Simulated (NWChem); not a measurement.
## Correlation energy of oxalic acid (C2H2O4)

```
C
O 1 1.1971
O 1 1.3264 2 125.39
H 3 0.9699 1 106.80 2 0.02
C 1 1.5350 2 124.12 3 179.92
O 5 1.1971 1 124.12 2 -178.76
O 5 1.3264 6 125.39 1 -179.92
H 7 0.9699 5 106.80 6 0.02
```
Charge 0, spin multiplicity 1.

Program: NWChem. Structure: optimised with PBE0/def2-SVP, a minimum by its harmonic frequencies. It is one conformer; others weren't searched.

Basis set: def2-SVP. Each correlation energy counts from its own Hartree-Fock reference.

```tsv
method	correlation energy (mHa)
CR-CCSD(T)	-1014.2
MP2	-979.0
CCSD	-992.3
SCS-MP2	-942.0
CR-CCSD[T]	-1016.4
```

The values span 74.4 mHa, from CR-CCSD[T] (lowest) to SCS-MP2 (highest). 

The correlated methods keep 6 core orbitals frozen. Coupled-cluster values serve here as a point of comparison, not as the truth.
